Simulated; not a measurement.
# Si10Cl2 slab: relaxing the atoms and phonons

The task, for Si10Cl2 slab: 2 runs in a chain (relaxing the atoms and phonons).

Computed with the unnamed code (DFT HSE06, scalar-relativistic, plane waves, PAW, unless a step's input says otherwise).

### Step 1. The starting structure

It takes space group P-3m1 (No. 164, trigonal). The conventional cell has a = 3.840 Å, b = 3.840 Å, c = 31.466 Å, α = 90.00°, β = 90.00°, γ = 120.00°. Si (site symmetry 3m) is surrounded by 1 Cl at 2.07 Å and 3 Si at 2.35 Å. Si (site symmetry 3m) has 4 Si at 2.35 Å as nearest neighbours. Cl (site symmetry 3m) is surrounded by 1 Si at 2.07 Å.

Coordinates:

```cif
data_structure
_symmetry_space_group_name_H-M 'P-3m1'
_symmetry_Int_Tables_number 164
_cell_length_a 3.8403
_cell_length_b 3.8403
_cell_length_c 31.4663
_cell_angle_alpha 90.000
_cell_angle_beta 90.000
_cell_angle_gamma 120.000
_cell_volume 401.89
loop_
_atom_site_label
_atom_site_type_symbol
_atom_site_symmetry_multiplicity
_atom_site_Wyckoff_symbol
_atom_site_fract_x
_atom_site_fract_y
_atom_site_fract_z
_atom_site_occupancy
Si1 Si 2 d 0.33333 0.66667 0.28825 1
Si2 Si 2 c 0.00000 0.00000 0.31316 1
Si3 Si 2 c 0.00000 0.00000 0.38789 1
Si4 Si 2 d 0.66667 0.33333 0.41281 1
Si5 Si 2 d 0.66667 0.33333 0.48754 1
Cl1 Cl 2 d 0.66667 0.33333 0.77754 1
```

### Step 2. Relaxing the atoms: Si10Cl2 slab, no spin

Input file input.yaml:

```yaml
crystal:
  lattice:
    - [3.8402969286, 0.0, 0.0]
    - [1.9201484643, 3.3257946983, 0.0]
    - [0.0, 0.0, 31.4662545759]
  atoms:
    - { symbol: Si, position: [0.3333333333, 0.3333333333, 0.2882453003] }
    - { symbol: Si, position: [-0.3333333333, 0.6666666667, 0.3131576179] }
    - { symbol: Si, position: [-0.3333333333, 0.6666666667, 0.3878945708] }
    - { symbol: Si, position: [0.0, 0.0, 0.4128068884] }
    - { symbol: Si, position: [0.0, 0.0, 0.4875438412] }
    - { symbol: Si, position: [0.3333333333, 0.3333333333, 0.5124561588] }
    - { symbol: Si, position: [0.3333333333, 0.3333333333, 0.5871931116] }
    - { symbol: Si, position: [-0.3333333333, 0.6666666667, 0.6121054292] }
    - { symbol: Si, position: [-0.3333333333, 0.6666666667, 0.6868423821] }
    - { symbol: Si, position: [0.0, 0.0, 0.7117546997] }
    - { symbol: Cl, position: [0.0, 0.0, 0.7775394595] }
    - { symbol: Cl, position: [0.3333333333, 0.3333333333, 0.2224605405] }
scf:
  occupations: { method: fixed }
output:
  forces: true
  write_density: true
  write_potential: true
  elf: true
  volumetric_format: npy
hamiltonian:
  xc: hse06
kpoints:
  mp_grid: { grid: [6, 6, 1] }
relax:
  f_tol: 0.003
  max_steps: 40
```

Command:

```
> dft run input.yaml --threads 4 --pin off --max-ram 10240MiB --backend cpu --events-out ev --progress --plain --runs-dir out
```

Log:

```text
Warning: RAYON_NUM_THREADS=4 ignored (pool sized by the plan → 4); use --threads N
Engine: dft, x86_64-unknown-linux-gnu
Pseudopotentials: kind: paw
Pseudopotential: Si, paw, valence charge 4, recommended cutoff 420 eV (normal), Si.paw
Pseudopotential: Cl, paw, valence charge 7, recommended cutoff 420 eV (normal), Cl.paw
Functional definition: HSE06
  parameter a = 0.25
  parameter omega = 0.11/bohr
  exchange = pbe_x - a*pbe_x_sr(omega) + a*exact_x_sr(omega)
  correlation = pbe_c
davidson cushion auto → on  (no smearing: the cushion is to keep the highest requested band from converging to the state above it; pin scf.eigensolver.cushion to override)
Crystal: 12 atoms, lattice volume = 401.888 Å³
Basis set: ecut = 420 eV, 7845 PW (Γ), exchange–correlation on 54×54×432 points (8 copies of the dense FFT grid, shifted against one another)
Bands: 39, of which v1, the nominal top of the filled ones, is band 27 counted from 1 (26 counted from 0)
Symmetry: 12 space group operations
Space group: P-3m1 (ITA 164), of the structure as read, at distance tolerance 7.4e-5 Å
k-points: 7 of 36
Non-local potential: Si, projectors of the file, l = 0: 2, l = 1: 2, l = 2: 2
Non-local potential: Cl, projectors of the file, l = 0: 2, l = 1: 2, l = 2: 2
PAW form: soft (Blöchl's): semilocal exchange-correlation on the pseudo side does not see the compensation charge
PAW frozen core: Si, regenerated for the run's functional, and the local potential with it (the file was generated under x = pbe(κ = 0.804, μ = 0.2195149727645171), c = pbe(β = 0.06672455060314922))
PAW frozen core: Cl, regenerated for the run's functional, and the local potential with it (the file was generated under x = pbe(κ = 0.804, μ = 0.2195149727645171), c = pbe(β = 0.06672455060314922))
PAW one-centre angular grid: Si, 110 points (default); XC on 64 Gauss nodes
PAW one-centre angular grid: Cl, 110 points (default); XC on 64 Gauss nodes
Initial density: superposition of atomic densities (neutral atoms: chi_scale 0, normalization atom), corrected by the library's trained network
Initial wavefunctions: pseudopotential atomic-orbital guess
Functional: x = pbe(κ = 0.804, μ = 0.2195149727645171), c = pbe(β = 0.06672455060314922), warm-up for x = pbe(κ = 0.804, μ = 0.2195149727645171) + 0.25 (exact − pbe) at short range (hse, ω = 0.20786987370883472 Å⁻¹), c = pbe(β = 0.06672455060314922); HSE06 as pw.x's `hse` composes it (authors' and Libxc's form: `xc: wpbeh`)
SCF iter   1: F=—  HF=-8519.697620 eV  |F-HF|=—  |Δ(HF+E_count)|=         —  Δρ=1.34e-3  dr2=3.42e-2  ethr=1.77e-3  ⟨swp⟩=10.9  Hψ=1545  notcnv=0
preconditioner: auto → none  [insulator: Δε(μ)=0.811 eV  Ē_g=8.684 eV  n_scr=48 (ndim 8)  ℏωp=13.6 eV  f_vac=0.352]
SCF iter   2: F=—  HF=-8519.726482 eV  |F-HF|=—  |Δ(HF+E_count)|=   2.89e-2  Δρ=1.93e-3  dr2=2.46e-1  ethr=6.33e-5  ⟨swp⟩=6.6  Hψ=995  notcnv=0  defer=1
SCF iter   3: F=—  HF=-8519.699811 eV  |F-HF|=—  |Δ(HF+E_count)|=   2.67e-2  Δρ=6.03e-4  dr2=1.67e-2  ethr=6.33e-5  ⟨swp⟩=5.4  Hψ=799  notcnv=0
iter 4 solved again at ethr=2.46e-6 eV; its pass at ethr=3.09e-5 eV (dr2=1.33e-3 eV) is discarded
SCF iter   4: F=—  HF=-8519.698190 eV  |F-HF|=—  |Δ(HF+E_count)|=   1.62e-3  Δρ=3.50e-4  dr2=1.34e-3  ethr=2.46e-6  ⟨swp⟩=3.3  Hψ=1331  notcnv=0
SCF iter   5: F=—  HF=-8519.698238 eV  |F-HF|=—  |Δ(HF+E_count)|=   4.81e-5  Δρ=1.69e-4  dr2=7.50e-5  ethr=2.46e-6  ⟨swp⟩=3.6  Hψ=680  notcnv=0  defer=2
SCF iter   6: F=—  HF=-8519.698443 eV  |F-HF|=—  |Δ(HF+E_count)|=   2.05e-4  Δρ=5.67e-5  dr2=9.55e-6  ethr=1.39e-7  ⟨swp⟩=4.6  Hψ=807  notcnv=0
SCF iter   7: F=—  HF=-8519.698460 eV  |F-HF|=—  |Δ(HF+E_count)|=   1.70e-5  Δρ=2.01e-5  dr2=1.75e-6  ethr=1.77e-8  ⟨swp⟩=4.4  Hψ=866  notcnv=0  defer=3
SCF iter   8: F=—  HF=-8519.698462 eV  |F-HF|=—  |Δ(HF+E_count)|=   1.98e-6  Δρ=5.77e-6  dr2=1.77e-7  ethr=3.24e-9  ⟨swp⟩=4.6  Hψ=844  notcnv=0
SCF iter   9: F=-8519.698462 eV  HF=-8519.698462 eV  |F-HF|=1.51e-8  |Δ(HF+E_count)|=   1.39e-7  Δρ=1.62e-6  dr2=1.22e-8  ethr=3.28e-10  ⟨swp⟩=5.0  Hψ=832  notcnv=0
SCF 1 converged in 9 iterations: F = -8519.698462 eV  dr2 = 1.22e-8
Initial density: handed on by an earlier stage of this run
Initial wavefunctions: those handed on with the density
Functional: x = pbe(κ = 0.804, μ = 0.2195149727645171) + 0.25 (exact − pbe) at short range (hse, ω = 0.20786987370883472 Å⁻¹), c = pbe(β = 0.06672455060314922); HSE06 as pw.x's `hse` composes it (authors' and Libxc's form: `xc: wpbeh`)
Exchange kernel: α = 0.2500, screened, ω = 0.2079 Å⁻¹, Wigner–Seitz truncation, v(0) = 1046.6596 eV·Å³, q-mesh 6×6×1, nearest image of the exchange supercell L = 23.04 Å, pair-density grid 18×18×128, without the augmentation charges, whose exchange is taken in its separable form by FFT convolution over the k-point mesh (sized by the pseudopotential files, 24×24×216 at the most), smooth part of the exact exchange by density-matrix convolution
Frozen-core exchange: fock
iter 1 solved again at ethr=6.52e-5 eV; its pass at ethr=1.00e-1 eV (dr2=3.52e-2 eV) is discarded
SCF iter   1: F=—  HF=-8525.952502 eV  |F-HF|=—  |Δ(HF+E_count)|=         —  Δρ=2.57e-3  dr2=3.96e-2  ethr=6.52e-5  ⟨swp⟩=5.4  Hψ=1617  notcnv=0
preconditioner: auto → none  [insulator: Δε(μ)=1.340 eV  Ē_g=9.175 eV  n_scr=48 (ndim 8)  ℏωp=13.1 eV  f_vac=0.352]
SCF iter   2: F=—  HF=-8525.949695 eV  |F-HF|=—  |Δ(HF+E_count)|=   2.81e-3  Δρ=1.60e-3  dr2=6.28e-2  ethr=6.52e-5  ⟨swp⟩=4.3  Hψ=813  notcnv=0
SCF iter   3: F=—  HF=-8525.943416 eV  |F-HF|=—  |Δ(HF+E_count)|=   6.28e-3  Δρ=1.06e-3  dr2=2.68e-2  ethr=6.52e-5  ⟨swp⟩=4.9  Hψ=751  notcnv=0
SCF iter   4: F=—  HF=-8525.940328 eV  |F-HF|=—  |Δ(HF+E_count)|=   3.09e-3  Δρ=6.00e-4  dr2=5.37e-3  ethr=4.29e-5  ⟨swp⟩=3.9  Hψ=670  notcnv=0
SCF iter   5: F=—  HF=-8525.958076 eV  |F-HF|=—  |Δ(HF+E_count)|=   1.77e-2  Δρ=5.66e-4  dr2=1.23e-3  ethr=6.50e-6  ⟨swp⟩=4.1  Hψ=971  notcnv=0
SCF iter   6: F=—  HF=-8525.957751 eV  |F-HF|=—  |Δ(HF+E_count)|=   3.25e-4  Δρ=2.41e-4  dr2=2.70e-4  ethr=2.15e-6  ⟨swp⟩=2.0  Hψ=602  notcnv=0
SCF iter   7: F=—  HF=-8525.957692 eV  |F-HF|=—  |Δ(HF+E_count)|=   5.94e-5  Δρ=3.45e-5  dr2=7.12e-5  ethr=3.70e-7  ⟨swp⟩=3.1  Hψ=664  notcnv=0
SCF iter   8: F=—  HF=-8525.958296 eV  |F-HF|=—  |Δ(HF+E_count)|=   6.05e-4  Δρ=9.38e-5  dr2=1.07e-4  ethr=1.18e-8  ⟨swp⟩=6.4  Hψ=1249  notcnv=0  defer=3
SCF iter   9: F=-8525.958269 eV  HF=-8525.958271 eV  |F-HF|=1.76e-6  |Δ(HF+E_count)|=   2.53e-5  Δρ=1.37e-5  dr2=2.31e-6  ethr=1.18e-8  ⟨swp⟩=5.0  Hψ=995  notcnv=0
SCF 2 stopped early in 9 iterations: F = -8525.958269 eV  dr2 = 2.31e-6
  Residual-converged pass: ⟨swp⟩=4.0  Hψ=793  notcnv=0  max |occ|·‖R‖ = 6.6e-6 eV (tolerance 6.7e-6 eV)  dr2=2.31e-6  dr2_onsite=2.36e-8  max |Δocc| = 0.0e0
hybrid outer 1: dexx = +2.203e-2 eV, tail = 1.61e-5 eV
Exchange kernel: α = 0.2500, screened, ω = 0.2079 Å⁻¹, Wigner–Seitz truncation, v(0) = 1046.6596 eV·Å³, q-mesh 6×6×1, nearest image of the exchange supercell L = 23.04 Å, pair-density grid 18×18×128, without the augmentation charges, whose exchange is taken in its separable form by FFT convolution over the k-point mesh (sized by the pseudopotential files, 24×24×216 at the most), smooth part of the exact exchange by density-matrix convolution
Frozen-core exchange: fock
SCF iter   1: F=—  HF=-8525.958119 eV  |F-HF|=—  |Δ(HF+E_count)|=         —  Δρ=1.33e-5  dr2=1.53e-6  ethr=1.49e-7  ⟨swp⟩=4.0  Hψ=653  notcnv=0
preconditioner: auto → none  [insulator: Δε(μ)=1.377 eV  Ē_g=9.160 eV  n_scr=48 (ndim 8)  ℏωp=13.1 eV  f_vac=0.352]
SCF iter   2: F=—  HF=-8525.958119 eV  |F-HF|=—  |Δ(HF+E_count)|=   2.28e-7  Δρ=5.92e-6  dr2=9.94e-8  ethr=2.42e-9  ⟨swp⟩=5.0  Hψ=847  notcnv=0
SCF iter   3: F=—  HF=-8525.958119 eV  |F-HF|=—  |Δ(HF+E_count)|=   2.71e-7  Δρ=1.24e-6  dr2=1.02e-8  ethr=1.07e-10  ⟨swp⟩=6.7  Hψ=1004  notcnv=0
SCF iter   4: F=—  HF=-8525.958119 eV  |F-HF|=—  |Δ(HF+E_count)|=   1.55e-9  Δρ=3.38e-7  dr2=1.28e-9  ethr=1.37e-11  ⟨swp⟩=3.7  Hψ=795  notcnv=0
SCF iter   5: F=-8525.958119 eV  HF=-8525.958119 eV  |F-HF|=1.35e-10  |Δ(HF+E_count)|=   7.02e-9  Δρ=2.35e-7  dr2=3.10e-10  ethr=1.28e-12  ⟨swp⟩=6.9  Hψ=1114  notcnv=0  defer=14
SCF 3 converged in 5 iterations: F = -8525.958119 eV  dr2 = 3.10e-10
  Residual-converged pass: ⟨swp⟩=2.7  Hψ=502  notcnv=0  max |occ|·‖R‖ = 6.4e-7 eV (tolerance 6.5e-7 eV)  dr2=3.09e-10  dr2_onsite=8.52e-12  max |Δocc| = 0.0e0
hybrid outer 2: dexx = +3.857e-7 eV, tail = 2.77e-9 eV, Δε = 8.62e-4 eV (about 1.39e-5 eV left of the loop's levels), ΔF = 3.31e-3 eV/Å (tail 2.31e-4)
relax step   1: F+E_penalty+E_count = -8525.95811911 eV  Δ(F+E_penalty+E_count) = +0.000e0 eV  max|allowed force component| = 2.441e-1 eV/Å  Δτ_max = 0.0000 Å  (23 SCF iters, accepted)
[... 27 lines left out ...]
relax step   2: F+E_penalty+E_count = -8525.96267972 eV  Δ(F+E_penalty+E_count) = -4.561e-3 eV  max|allowed force component| = 4.699e-2 eV/Å  Δτ_max = 0.0226 Å  (13 SCF iters, dr2 threshold 3.73e-6 eV, accepted)
[... 27 lines left out ...]
relax step   3: F+E_penalty+E_count = -8525.96323622 eV  Δ(F+E_penalty+E_count) = -5.565e-4 eV  max|allowed force component| = 1.212e-2 eV/Å  Δτ_max = 0.0073 Å  (13 SCF iters, dr2 threshold 1.38e-7 eV, accepted)
[... 24 lines left out ...]
relax step   4: F+E_penalty+E_count = -8525.96324823 eV  Δ(F+E_penalty+E_count) = -1.201e-5 eV  max|allowed force component| = 4.596e-4 eV/Å  Δτ_max = 0.0006 Å  (10 SCF iters, accepted)
hybrid SCF converged: 2 outer / 10 inner (+0 warm-up), last move |dexx| = 5.86e-10 eV, tail = 7.73e-10 eV
Stability not checked: this state was not tested for a lower state beside it, because the functional holds exact exchange (a hybrid, or Hartree-Fock), whose exchange loop this test does not read (fock_operator; see scf.lower_state_search)
Free energy (F): -8525.963248 eV
Frozen-core exchange: fock
Harris-Foulkes:  -8525.963248 eV  (|F-HF|=2.56e-10)
Internal energy: -8525.963248 eV  (E = F + TS)
E sigma→0 (E₀):  -8525.963248 eV
Fermi energy:    0.863278 eV
--- Per-component energies (eV) ---
  E_band       = -286.474288
  E_kinetic    = 727.810105
  E_local      = -14279.335370  (includes V_loc(G=0)·N_el)
  E_nonlocal   = 309.413124
  E_hartree    = 6869.701921
  E_xc         = -621.796560
  E_vxc        = -576.234160  (∫ρ·V_xc dr)
  E_exx        = -86.518297  (= α·E_x^exact, valence–valence)
  E_paw        = -6509.056494  (= ΣΔE_a)
  E_vpaw       = -34.495216  (= ΣTr[D̂ρ^β])
  E_aug_tail   = 0.000242  (compensation charges beyond the density's cutoff)
  E_ewald      = 5064.631543
  E_core_change = -0.813463  (= ΣΔE_core)
  E_smearing   = -0.000000  (= −TS)
  E_closure    = 0.000000  (closes the sum)
  Σ components = -8525.963248   (vs F -8525.963248, Δ=0.00e0)
--- Forces (eV/Å), atoms counted from 1 ---
  atom   1  Si     0.00000000    -0.00000000    -0.00001249
  atom   2  Si     0.00000000     0.00000000    -0.00005325
  atom   3  Si    -0.00000000    -0.00000000    -0.00015087
  atom   4  Si     0.00000000     0.00000000     0.00045962
  atom   5  Si     0.00000000    -0.00000000    -0.00036612
  atom   6  Si     0.00000000     0.00000000     0.00036612
  atom   7  Si     0.00000000    -0.00000000    -0.00045962
  atom   8  Si     0.00000000     0.00000000     0.00015087
  atom   9  Si    -0.00000000    -0.00000000     0.00005325
  atom  10  Si     0.00000000     0.00000000     0.00001249
  atom  11  Cl     0.00000000    -0.00000000     0.00044178
  atom  12  Cl    -0.00000000     0.00000000    -0.00044178
  max |Σ_I F_I| component: 7.86e-17 eV/Å
--- Band table (eV; the first three rows and the last of 7) ---
  k-point 0: bands = ["-16.6844", "-16.6844", "-12.2611", "-11.8664", "-11.2628", "-10.5701", "-10.0126", "-6.5214", "-5.8395", "-4.9077", "-3.5898", "-2.3209", "-2.3209", "-2.3209", "-2.3209", "-1.9202", "-0.3371", "-0.3371", "-0.1592", "-0.0840", "-0.0840", "0.2874", "0.2874", "0.6669", "0.6669", "0.8633", "0.8633", "3.1538", "3.2941", "3.4595", "3.8188", "4.0430", "4.4390", "4.4390", "4.9189"]
[... 3 lines left out ...]
  guard bands above this table: 4 of the run's 39 bands. The solve was not asked for them (output.publish_guard_bands: true or output.eigenvalues: true publishes all)
--- Relaxed structure (4 steps of the walk, 4 accepted, 0 SCFs on fresh bases) ---
  F+E_penalty+E_count = -8525.96324823 eV   max|allowed force component| = 4.596e-4 eV/Å
  atoms:
    - { symbol: Si, position: [0.3333333333333335, 0.33333333333333326, 0.2883563027161766] }
    - { symbol: Si, position: [-0.3333333333333333, 0.6666666666666665, 0.31282762970966554] }
    - { symbol: Si, position: [-0.3333333333333333, 0.6666666666666665, 0.3877256524884297] }
    - { symbol: Si, position: [1.4842834940468493e-20, -2.968566988093722e-20, 0.41272210550085214] }
    - { symbol: Si, position: [3.948439935280998e-21, -7.896879870561963e-21, 0.48752128754457186] }
    - { symbol: Si, position: [0.3333333333333335, 0.33333333333333326, 0.5124787124554281] }
    - { symbol: Si, position: [0.3333333333333335, 0.33333333333333326, 0.5872778944991478] }
    - { symbol: Si, position: [-0.3333333333333333, 0.6666666666666665, 0.6122743475115704] }
    - { symbol: Si, position: [-0.3333333333333333, 0.6666666666666665, 0.6871723702903347] }
    - { symbol: Si, position: [1.943305263044837e-20, -3.886610526089524e-20, 0.7116436972838234] }
    - { symbol: Cl, position: [8.49826268656027e-20, -1.69965253731206e-19, 0.7770540351513653] }
    - { symbol: Cl, position: [0.3333333333333335, 0.33333333333333326, 0.2229459648486348] }
```

Wall time 3.1 min (4 threads of Intel Xeon Platinum 8259CL at 2.50GHz (Skylake/Cascade Lake), shared host); peak memory 5.8 GiB.

Step by step:

| step | energy from step 1 (eV/cell) | largest force component (eV/Å) |
| --- | --- | --- |
| 1 | 0.0000 | 0.2441 |
| 2 | -0.0046 | 0.0470 |
| 3 | -0.0051 | 0.0121 |
| 4 | -0.0051 | 0.0005 |

Step 1 is the start.

Density in a lattice plane of the grid's cell (edges 3.84 and 31.47 Å, at 0.333 of the third edge), which holds Si and Cl.

Ten even steps from ' ' (0.00 e/Å³) to '@' (1.21 e/Å³):
```
            
            
            
          ..
          ..
::      ::==
          ..
::--..--::..
  ::==::    
::--..--::..
          ..
::      ::==
          ..
::--..--::..
  ==@@==    
  ==@@==    
            
            
            
            
```
Columns run along the first of these edges and rows up along the second, over one cell in 6 and 20 even steps from the bottom left corner. Atoms in the plane (fractional): Si at (0.33, 0.29), Si at (0.33, 0.51), Si at (0.33, 0.59), Cl at (0.33, 0.22).

ELF in the same plane.

Ten even steps from '0' (0.00) to '9' (0.97):
```
000000
000000
000000
500057
200023
820289
200024
872785
289820
872785
200024
820289
200024
872886
278720
588850
000000
000000
000000
000000
```
Columns run along the first of these edges and rows up along the second, over one cell in 6 and 20 even steps from the bottom left corner. Atoms in the plane (fractional): Si at (0.33, 0.29), Si at (0.33, 0.51), Si at (0.33, 0.59), Cl at (0.33, 0.22).

Both are smooth fields of the valence electrons: close to the nuclei they are not physical.

Maxima of ELF outside the ion cores: 0.97 on the Si–Si line, 1.0 Å from Si; 0.91 beside Cl, off the lines to its neighbours, 0.8 Å from Cl; 0.85 in the shell around Cl, 1.0 Å from Cl.

### Step 3. Phonons

It takes the final geometry of step 2.

Input file input.yaml:

```yaml
crystal:
  lattice:
    - [3.8402969286, 0.0, 0.0]
    - [1.9201484643, 3.3257946983, 0.0]
    - [0.0, 0.0, 31.4662545759]
  atoms:
    - { symbol: Si, position: [0.3333333333, 0.3333333333, 0.2883563027] }
    - { symbol: Si, position: [-0.3333333333, 0.6666666667, 0.3128276297] }
    - { symbol: Si, position: [-0.3333333333, 0.6666666667, 0.3877256525] }
    - { symbol: Si, position: [0.0, 0.0, 0.4127221055] }
    - { symbol: Si, position: [0.0, 0.0, 0.4875212875] }
    - { symbol: Si, position: [0.3333333333, 0.3333333333, 0.5124787125] }
    - { symbol: Si, position: [0.3333333333, 0.3333333333, 0.5872778945] }
    - { symbol: Si, position: [-0.3333333333, 0.6666666667, 0.6122743475] }
    - { symbol: Si, position: [-0.3333333333, 0.6666666667, 0.6871723703] }
    - { symbol: Si, position: [0.0, 0.0, 0.7116436973] }
    - { symbol: Cl, position: [0.0, 0.0, 0.7770540352] }
    - { symbol: Cl, position: [0.3333333333, 0.3333333333, 0.2229459648] }
scf:
  occupations: { method: fixed }
output: {}
hamiltonian:
  xc: hse06
kpoints:
  mp_grid: { grid: [6, 6, 1] }
phonons:
  method: fd
  supercell: [1, 1, 1]
  amplitude: 0.015
  rigid_motions: translations
  displaced_sites: [8, 9, 10]
```

Command:

```
> dft run input.yaml --threads 4 --pin off --max-ram 10240MiB --backend cpu --events-out ev --progress --plain --runs-dir out
```

Log (excerpt; [...] marks lines left out):

```text
Warning: RAYON_NUM_THREADS=4 ignored (pool sized by the plan → 4); use --threads N
[...]
[... 4 set-up lines as earlier in the session ...]
[...]
davidson cushion auto → on  (no smearing: the cushion is to keep the highest requested band from converging to the state above it; pin scf.eigensolver.cushion to override)
Crystal: 12 atoms, lattice volume = 401.888 Å³
Basis set: ecut = 420 eV, 7845 PW (Γ), exchange–correlation on 81×81×648 points (27 copies of the dense FFT grid, shifted against one another)
Bands: 39, of which v1, the nominal top of the filled ones, is band 27 counted from 1 (26 counted from 0)
[... 1 set-up line as earlier in the session ...]
k-points: 7 of 36
[...]
  symmetry images taken by strict's conditions (phonons.symmetry_images: auto; settled by no image being taken that strict refuses)
  force constants formed among 3 of 12 sites (Si 8, Si 9, Cl 10); the other 9 at rest. The modes move the named sites alone.
  the frequencies, the zero-point energy and the sums are of the block with the acoustic sum rule laid on its rows. Row sums over every site: 7.0e-4 eV/Å² at the most
  transpose residual: 5.6e-4 eV/Å²
  largest component of a force at the reference: 4.6e-4 eV/Å on a named site, 4.7e-4 eV/Å on a site at rest
  frequencies among the named sites at Γ of the cell (cm⁻¹): 53.13 53.13 92.84 92.84 135.60 406.72 531.61 531.61 591.96
  unstable modes among the named sites: 0
  frequencies as built, with no sum rule (cm⁻¹): 53.15 53.15 92.85 92.85 135.60 406.73 531.61 531.61 591.95
  zero-point energy: 0.154326 eV/cell   skipped modes (ω ≤ 0): 0
  not written: the harmonic force-constant file, the file of eigenvectors (these modes' are written with the force constants), the density of states and the dispersion, which are of every site
```

Wall time 18 min (4 threads of Intel Xeon Platinum 8259CL at 2.50GHz (Skylake/Cascade Lake), shared host); peak memory 8 GiB.

### Step 4. The runs side by side

| step | energy (eV) | gap on the mesh (eV) | time |
| --- | --- | --- | --- |
| 2 | -8525.963 | 1.40 | 3.1 min |

```
            quantity                                         value
local modes (step 3)  53, 53, 93, 93, 136, 407, 532, 532, 592 cm⁻¹
```

**Reading.** The modes of step 3 move 3 of the 12 atoms alone, the rest held, so they are local, harmonic estimates and the soft ones are least sound.
